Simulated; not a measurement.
Born–Oppenheimer molecular dynamics of a periodic cell of 29 atoms, HfMg12Cl4O12 (surface MgO(111), adsorbate HfCl4). It goes on from the last frame of an earlier run, with new velocities.

Method: DFT PBEsol, scalar-relativistic, plane waves, PAW. Settings: accuracy low, PAW set soft_1, cutoff 420 eV, k mesh 2x2x1, fermi-dirac smearing 0.05 eV, no spin polarisation.

```yaml
ensemble: NVT, Langevin thermostat
time_step: 1 fs
steps_asked: 230
set_temperature: 600 K
friction: 0.05 /fs
atoms_held: 1 to 8
seed: 489690
```

Frames 5 fs apart, positions in Å, forces in eV/Å.

Velocities at 40 fs (Å/ps):

```
Mg 0.00 0.00 0.00
O 0.00 0.00 0.00
Mg 0.00 0.00 0.00
O 0.00 0.00 0.00
Mg 0.00 0.00 0.00
O 0.00 0.00 0.00
Mg 0.00 0.00 0.00
O 0.00 0.00 0.00
Mg 4.01 -6.25 -2.68
O -0.15 1.90 -2.22
Mg 0.30 -1.51 2.36
O 10.77 6.94 -1.82
Mg -2.25 0.20 2.94
O -6.09 -7.77 7.37
Mg -7.44 2.51 -4.51
O 8.28 1.91 9.94
Mg -4.23 0.14 3.56
O -0.61 3.12 -3.26
Mg 0.23 2.84 5.91
O 10.60 1.21 1.71
Mg -0.31 2.97 7.18
O 3.83 -3.88 -0.89
Mg -6.27 2.10 -2.97
O 3.24 5.06 -8.90
Hf -1.53 1.17 2.78
Cl 4.70 -0.41 -2.17
Cl 0.54 -0.08 -7.32
Cl -5.54 -4.45 -2.96
Cl -1.59 1.81 4.81
```

```xyz
29
Lattice="5.9765 0.0000 0.0000 2.9882 5.1758 0.0000 0.0000 0.0000 20.0997" Properties=species:S:1:pos:R:3:forces:R:3 time_fs=40 energy_less_start_eV=0.388 T=556
Mg 0.000 0.000 1.000 0.07 0.06 1.27
O 4.482 4.313 2.220 -0.03 0.06 -0.94
Mg 1.494 2.588 1.000 -0.08 -0.08 1.35
O 2.988 1.725 2.220 -0.07 -0.15 -1.23
Mg 2.988 0.000 1.000 -0.13 -0.07 1.13
O 7.471 4.313 2.220 -0.21 -0.05 -1.08
Mg 4.482 2.588 1.000 0.07 0.04 1.44
O 5.976 1.725 2.220 -0.08 -0.10 -1.51
Mg 5.982 3.426 3.671 -0.92 -0.86 -0.52
O 1.477 2.511 4.583 0.24 0.50 0.79
Mg 4.334 0.762 3.526 1.55 1.61 0.23
O -0.124 0.015 4.678 0.22 -0.25 -0.35
Mg 2.891 3.458 3.569 1.15 -0.32 0.55
O 4.486 2.568 4.704 -0.46 -0.14 -0.17
Mg 1.450 0.789 3.635 -0.65 0.20 -0.16
O 2.989 -0.005 4.670 -0.29 -0.37 0.57
Mg 3.083 1.607 6.123 0.11 0.39 0.06
O 4.616 0.857 7.312 -0.40 -0.46 0.38
Mg 4.710 4.365 6.255 -0.71 -1.08 -1.32
O 6.122 3.437 7.081 0.56 -0.09 -0.53
Mg 6.079 1.664 6.235 -0.18 0.29 -0.45
O 1.599 0.807 7.106 0.17 1.10 -0.10
Mg 7.439 4.365 5.961 1.04 -0.42 0.83
O 3.111 3.421 6.845 -0.55 0.92 0.61
Hf 4.973 0.698 9.315 0.90 -0.13 -1.53
Cl 6.216 -1.364 8.471 -0.20 -1.04 1.06
Cl 6.237 2.554 9.801 0.11 0.30 0.02
Cl 3.205 0.942 10.637 -1.75 0.42 0.43
Cl 5.814 -0.501 11.292 0.53 -0.29 -0.82
29
Lattice="5.9765 0.0000 0.0000 2.9882 5.1758 0.0000 0.0000 0.0000 20.0997" Properties=species:S:1:pos:R:3:forces:R:3 time_fs=45 energy_less_start_eV=0.482 T=440
Mg 0.000 0.000 1.000 0.07 0.05 1.28
O 4.482 4.313 2.220 0.01 0.04 -0.95
Mg 1.494 2.588 1.000 -0.05 -0.07 1.31
O 2.988 1.725 2.220 -0.10 -0.16 -1.19
Mg 2.988 0.000 1.000 -0.13 -0.06 1.15
O 7.471 4.313 2.220 -0.22 -0.07 -1.03
Mg 4.482 2.588 1.000 0.04 0.04 1.44
O 5.976 1.725 2.220 -0.07 -0.05 -1.51
Mg 5.989 3.396 3.651 -1.26 -0.51 -0.22
O 1.469 2.525 4.594 0.34 0.39 0.75
Mg 4.328 0.753 3.536 1.50 1.65 0.31
O -0.081 0.050 4.664 -0.25 -0.69 -0.20
Mg 2.880 3.463 3.590 1.36 -0.30 0.49
O 4.470 2.532 4.728 -0.27 0.20 -0.43
Mg 1.427 0.798 3.628 -0.14 0.13 -0.03
O 3.012 -0.011 4.712 -0.65 -0.47 0.01
Mg 3.056 1.607 6.133 0.48 0.61 -0.06
O 4.607 0.855 7.288 -0.24 -0.38 1.01
Mg 4.703 4.377 6.271 -0.11 -1.61 -1.58
O 6.171 3.454 7.099 -0.12 -0.15 -0.45
Mg 6.088 1.686 6.261 -0.38 0.13 -0.58
O 1.600 0.795 7.087 0.01 1.61 0.38
Mg 7.415 4.366 5.960 1.53 -0.07 0.64
O 3.116 3.462 6.823 -0.72 0.42 0.85
Hf 4.967 0.703 9.327 0.67 -0.30 -1.66
Cl 6.235 -1.373 8.467 -0.39 -0.80 0.92
Cl 6.248 2.564 9.757 0.04 0.23 0.06
Cl 3.162 0.921 10.631 -1.38 0.39 0.21
Cl 5.808 -0.494 11.314 0.46 -0.18 -0.92
29
Lattice="5.9765 0.0000 0.0000 2.9882 5.1758 0.0000 0.0000 0.0000 20.0997" Properties=species:S:1:pos:R:3:forces:R:3 time_fs=50 energy_less_start_eV=0.561 T=500
Mg 0.000 0.000 1.000 0.06 0.04 1.30
O 4.482 4.313 2.220 0.05 0.02 -0.94
Mg 1.494 2.588 1.000 -0.03 -0.07 1.30
O 2.988 1.725 2.220 -0.13 -0.18 -1.08
Mg 2.988 0.000 1.000 -0.12 -0.05 1.14
O 7.471 4.313 2.220 -0.23 -0.04 -0.97
Mg 4.482 2.588 1.000 0.02 0.03 1.44
O 5.976 1.725 2.220 -0.05 -0.01 -1.51
Mg 5.981 3.391 3.632 -1.22 -0.49 0.05
O 1.460 2.554 4.618 0.38 0.20 0.48
Mg 4.326 0.759 3.551 1.46 1.55 0.38
O -0.035 0.084 4.654 -0.76 -1.00 -0.08
Mg 2.863 3.478 3.613 1.52 -0.30 0.41
O 4.472 2.517 4.752 -0.30 0.29 -0.55
Mg 1.431 0.805 3.621 0.09 0.32 0.08
O 3.018 -0.039 4.746 -0.60 -0.15 -0.42
Mg 3.074 1.598 6.155 0.24 0.78 -0.17
O 4.566 0.840 7.281 0.30 -0.13 1.31
Mg 4.698 4.366 6.273 0.53 -1.35 -1.65
O 6.214 3.463 7.106 -0.64 -0.10 -0.22
Mg 6.096 1.720 6.284 -0.65 -0.13 -0.78
O 1.581 0.800 7.055 0.18 1.48 0.61
Mg 7.424 4.380 5.978 1.57 0.00 0.35
O 3.118 3.504 6.790 -0.92 -0.15 1.18
Hf 4.960 0.703 9.338 0.51 -0.17 -1.66
Cl 6.237 -1.381 8.450 -0.45 -0.60 0.85
Cl 6.259 2.591 9.715 -0.16 -0.02 0.02
Cl 3.122 0.908 10.620 -1.08 0.38 0.03
Cl 5.804 -0.481 11.309 0.45 -0.18 -0.90
29
Lattice="5.9765 0.0000 0.0000 2.9882 5.1758 0.0000 0.0000 0.0000 20.0997" Properties=species:S:1:pos:R:3:forces:R:3 time_fs=55 energy_less_start_eV=0.540 T=470
Mg 0.000 0.000 1.000 0.05 0.02 1.27
O 4.482 4.313 2.220 0.08 0.03 -0.86
Mg 1.494 2.588 1.000 -0.01 -0.05 1.32
O 2.988 1.725 2.220 -0.14 -0.22 -0.96
Mg 2.988 0.000 1.000 -0.10 -0.04 1.11
O 7.471 4.313 2.220 -0.24 0.02 -0.92
Mg 4.482 2.588 1.000 0.00 0.04 1.39
O 5.976 1.725 2.220 -0.07 0.00 -1.45
Mg 5.949 3.394 3.624 -0.81 -0.49 0.17
O 1.455 2.589 4.637 0.32 -0.08 0.26
Mg 4.335 0.777 3.547 1.20 1.20 0.66
O -0.005 0.094 4.659 -1.01 -0.98 -0.12
Mg 2.860 3.498 3.649 1.46 -0.38 0.16
O 4.483 2.505 4.755 -0.46 0.28 -0.48
Mg 1.437 0.808 3.611 0.15 0.55 0.25
O 3.003 -0.072 4.796 -0.17 0.37 -1.12
Mg 3.104 1.586 6.173 -0.01 0.94 -0.24
O 4.554 0.839 7.302 0.61 -0.04 1.25
Mg 4.708 4.335 6.257 0.83 -0.42 -1.50
O 6.224 3.469 7.096 -0.62 -0.02 0.10
Mg 6.104 1.754 6.295 -0.54 -0.66 -0.84
O 1.593 0.805 7.045 0.05 1.09 0.49
Mg 7.447 4.377 5.984 1.29 0.15 0.22
O 3.121 3.558 6.760 -1.16 -0.90 1.48
Hf 4.963 0.701 9.345 0.40 0.02 -1.50
Cl 6.229 -1.396 8.434 -0.44 -0.37 0.82
Cl 6.247 2.632 9.686 -0.28 -0.23 0.01
Cl 3.095 0.904 10.608 -0.80 0.34 -0.09
Cl 5.823 -0.479 11.295 0.41 -0.17 -0.85
29
Lattice="5.9765 0.0000 0.0000 2.9882 5.1758 0.0000 0.0000 0.0000 20.0997" Properties=species:S:1:pos:R:3:forces:R:3 time_fs=60 energy_less_start_eV=0.482 T=521
Mg 0.000 0.000 1.000 0.05 0.00 1.26
O 4.482 4.313 2.220 0.06 0.01 -0.73
Mg 1.494 2.588 1.000 0.01 -0.03 1.37
O 2.988 1.725 2.220 -0.10 -0.23 -0.90
Mg 2.988 0.000 1.000 -0.09 -0.05 1.14
O 7.471 4.313 2.220 -0.21 0.07 -0.95
Mg 4.482 2.588 1.000 -0.03 0.05 1.33
O 5.976 1.725 2.220 -0.13 -0.02 -1.29
Mg 5.908 3.368 3.631 -0.25 -0.21 0.11
O 1.452 2.598 4.647 0.30 -0.29 0.16
Mg 4.356 0.801 3.536 0.83 0.79 0.74
O -0.022 0.077 4.662 -0.83 -0.50 -0.14
Mg 2.869 3.528 3.681 1.13 -0.72 -0.14
O 4.476 2.514 4.771 -0.47 0.04 -0.47
Mg 1.438 0.804 3.621 0.19 0.60 0.27
O 2.998 -0.110 4.819 -0.07 0.92 -1.47
Mg 3.109 1.592 6.165 -0.07 0.83 0.01
O 4.565 0.821 7.353 0.45 0.27 0.57
Mg 4.747 4.311 6.257 0.19 0.24 -1.19
O 6.237 3.488 7.069 -0.49 -0.30 0.59
Mg 6.098 1.781 6.305 -0.15 -1.21 -0.65
O 1.612 0.805 7.085 -0.15 0.93 0.00
Mg 7.457 4.379 5.981 1.36 0.27 0.12
O 3.120 3.587 6.747 -0.90 -1.08 1.54
Hf 4.973 0.702 9.350 0.13 -0.10 -0.91
Cl 6.232 -1.415 8.426 -0.48 -0.23 0.80
Cl 6.221 2.660 9.655 -0.21 -0.21 0.06
Cl 3.063 0.925 10.603 -0.31 0.24 -0.29
Cl 5.853 -0.489 11.304 0.24 -0.06 -0.93
29
Lattice="5.9765 0.0000 0.0000 2.9882 5.1758 0.0000 0.0000 0.0000 20.0997" Properties=species:S:1:pos:R:3:forces:R:3 time_fs=65 energy_less_start_eV=0.616 T=426
Mg 0.000 0.000 1.000 0.06 -0.04 1.24
O 4.482 4.313 2.220 0.04 0.02 -0.68
Mg 1.494 2.588 1.000 0.04 -0.01 1.38
O 2.988 1.725 2.220 -0.07 -0.22 -0.90
Mg 2.988 0.000 1.000 -0.09 -0.05 1.22
O 7.471 4.313 2.220 -0.18 0.08 -1.00
Mg 4.482 2.588 1.000 -0.06 0.08 1.29
O 5.976 1.725 2.220 -0.16 -0.02 -1.09
Mg 5.894 3.350 3.631 0.02 0.19 0.14
O 1.466 2.600 4.656 -0.02 -0.55 0.11
Mg 4.396 0.830 3.528 0.30 0.39 0.81
O -0.059 0.068 4.675 -0.37 -0.10 -0.29
Mg 2.867 3.530 3.707 1.10 -0.68 -0.38
O 4.461 2.527 4.778 -0.26 -0.08 -0.49
Mg 1.416 0.823 3.631 0.41 0.31 0.33
O 3.016 -0.133 4.840 -0.20 1.21 -1.77
Mg 3.116 1.596 6.161 -0.07 0.69 0.02
O 4.567 0.811 7.393 0.46 0.45 0.09
Mg 4.794 4.281 6.254 -1.18 0.67 -1.05
O 6.245 3.507 7.041 -0.35 -1.02 1.32
Mg 6.088 1.794 6.310 0.24 -1.59 -0.44
O 1.649 0.794 7.100 -0.58 0.87 -0.22
Mg 7.469 4.365 6.003 1.29 0.81 -0.41
O 3.087 3.595 6.721 0.28 -1.06 1.93
Hf 4.980 0.703 9.353 -0.09 -0.20 -0.41
Cl 6.242 -1.437 8.420 -0.61 -0.10 0.49
Cl 6.183 2.682 9.639 -0.11 -0.17 0.11
Cl 3.036 0.952 10.595 0.05 0.14 -0.41
Cl 5.887 -0.503 11.296 0.12 -0.01 -0.94
29
Lattice="5.9765 0.0000 0.0000 2.9882 5.1758 0.0000 0.0000 0.0000 20.0997" Properties=species:S:1:pos:R:3:forces:R:3 time_fs=70 energy_less_start_eV=0.749 T=408
Mg 0.000 0.000 1.000 0.06 -0.07 1.20
O 4.482 4.313 2.220 0.01 0.01 -0.64
Mg 1.494 2.588 1.000 0.05 0.00 1.35
O 2.988 1.725 2.220 -0.04 -0.18 -0.92
Mg 2.988 0.000 1.000 -0.09 -0.04 1.25
O 7.471 4.313 2.220 -0.16 0.07 -1.04
Mg 4.482 2.588 1.000 -0.08 0.09 1.23
O 5.976 1.725 2.220 -0.18 -0.02 -0.93
Mg 5.877 3.345 3.626 0.29 0.45 0.26
O 1.484 2.603 4.662 -0.35 -0.70 0.10
Mg 4.420 0.842 3.521 -0.04 0.14 0.89
O -0.082 0.048 4.692 -0.04 0.18 -0.37
Mg 2.865 3.523 3.708 1.09 -0.55 -0.50
O 4.451 2.526 4.780 -0.07 -0.02 -0.42
Mg 1.398 0.839 3.637 0.56 0.09 0.41
O 3.030 -0.121 4.840 -0.27 1.02 -1.63
Mg 3.118 1.613 6.145 -0.12 0.32 0.04
O 4.584 0.816 7.433 0.25 0.41 -0.55
Mg 4.821 4.244 6.252 -2.06 1.32 -1.16
O 6.250 3.507 7.021 -0.31 -1.69 1.84
Mg 6.061 1.775 6.317 0.63 -1.54 -0.32
O 1.677 0.793 7.110 -0.77 0.58 -0.43
Mg 7.492 4.329 6.037 0.81 1.54 -1.23
O 3.054 3.586 6.751 1.35 -1.13 1.48
Hf 4.982 0.705 9.358 -0.32 -0.26 0.19
Cl 6.263 -1.448 8.409 -0.66 0.01 1.08
Cl 6.154 2.690 9.635 0.01 -0.07 0.18
Cl 3.001 0.971 10.588 0.34 0.06 -0.52
Cl 5.892 -0.518 11.280 0.10 0.00 -0.83
```

Of the whole run (230 fs, mean temperature of the second half 591 K): A run of 0.23 ps of so small a system gives no equilibrium averages. Limits of this set-up: coarse k mesh, slab without dipole correction, no dispersion correction for a molecule that may bind weakly, PAW files made for another functional, low accuracy level.

The run took 30 min on 2 threads of Intel(R) Xeon(R) Platinum 8488C (Sapphire Rapids) (shared host), peak memory 1.7 GiB.
